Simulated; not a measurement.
# BGeO (doublet): trial inputs and their diagnosis at a displaced geometry (v1)

2 inputs are run for BGeO (doublet) as typed; the log has to tell whether the result can be used and what must change.

Method: the settings change from run to run; program: unnamed code, Gaussian basis.

26 further runs of the same task are left out: 6 for a known fault of the program, 9 that didn't finish, 11 set aside as unsound or not needed.

**1. The geometry**

The geometry is a PBE0/def2-TZVP stationary point (not a proven minimum) with its atoms shifted at random (size 0.040 Å). No spin-orbit coupling is included. The filled d shell of Ge may be among the frozen orbitals whatever the setting's name suggests; the logs give the count.

3 atoms, charge 0, spin multiplicity 2.

Atoms are counted from 1 here; the program's logs count them from 0.

Bond lengths: B1–O2 1.271 Å, O2–Ge3 1.785 Å. Angles: B1–O2–Ge3 176.9°.

**2. Attempt 1**

Contents of in.yaml:

```yaml
crystal:
  periodic: [false, false, false]
  atoms:
    - {symbol: B, position_ang: [-0.015433, -0.009008, -1.442160]}
    - {symbol: O, position_ang: [-0.016266, -0.025151, -0.170813]}
    - {symbol: Ge, position_ang: [0.031698, 0.034159, 1.612973]}
basis:
  gaussian: {orbitals: STO-3G}
correlation: {active_space: {window: {electrons: 3, orbitals: 3}}}
magnetization: {spin_polarized: true, initial_magnetization: 1}
```

Started as:

```sh
$ dft run in.yaml --threads 1 --pin off --events-out ev --progress --plain --max-ram 2393MiB
```

Output:

```text
Error: invalid value for `correlation.active_space`: it starts from restricted Hartree–Fock orbitals; set hamiltonian.xc: hf without magnetization.spin_polarized
```

Run time: 0.03 s. Hardware: 1 thread of Arm Neoverse V2, shared host.

Diagnosis: The run was refused. An active space is asked on unrestricted orbitals. Fix: drop spin_polarized: true.

**3. Attempt 2**

Contents of in.yaml:

```yaml
crystal:
  periodic: [false, false, false]
  atoms:
    - {symbol: B, position_ang: [-0.015433, -0.009008, -1.442160]}
    - {symbol: O, position_ang: [-0.016266, -0.025151, -0.170813]}
    - {symbol: Ge, position_ang: [0.031698, 0.034159, 1.612973]}
basis:
  gaussian: {orbitals: cc-pVDZ, fitting: {mean_field: def2-universal-jkfit}}
magnetization: {spin_polarized: false, initial_magnetization: 1}
hamiltonian: {xc: pbe0}
correlation: {method: sc_nevpt2, electrons: outside_noble_gas, active_space: {window: {electrons: 3, orbitals: 3}}}
```

Launched as before.

Output:

```text
Error: invalid value for `correlation.active_space`: it starts from restricted Hartree–Fock orbitals; set hamiltonian.xc: hf without magnetization.spin_polarized
```

Run time: 0.03 s. Hardware: 1 thread of Arm Neoverse V2, shared host.

What is wrong: The run was refused. An active space is asked on a functional's orbitals. Fix: start from Hartree-Fock.

**4. Summary**

```
attempt                level    ended                                                cause    time
      1   CASSCF(3,3)/STO-3G  refused    an active space is asked on unrestricted orbitals  0.03 s
      2  NEVPT2(3,3)/cc-pVDZ  refused  an active space is asked on a functional's orbitals  0.03 s
```

2 refused.
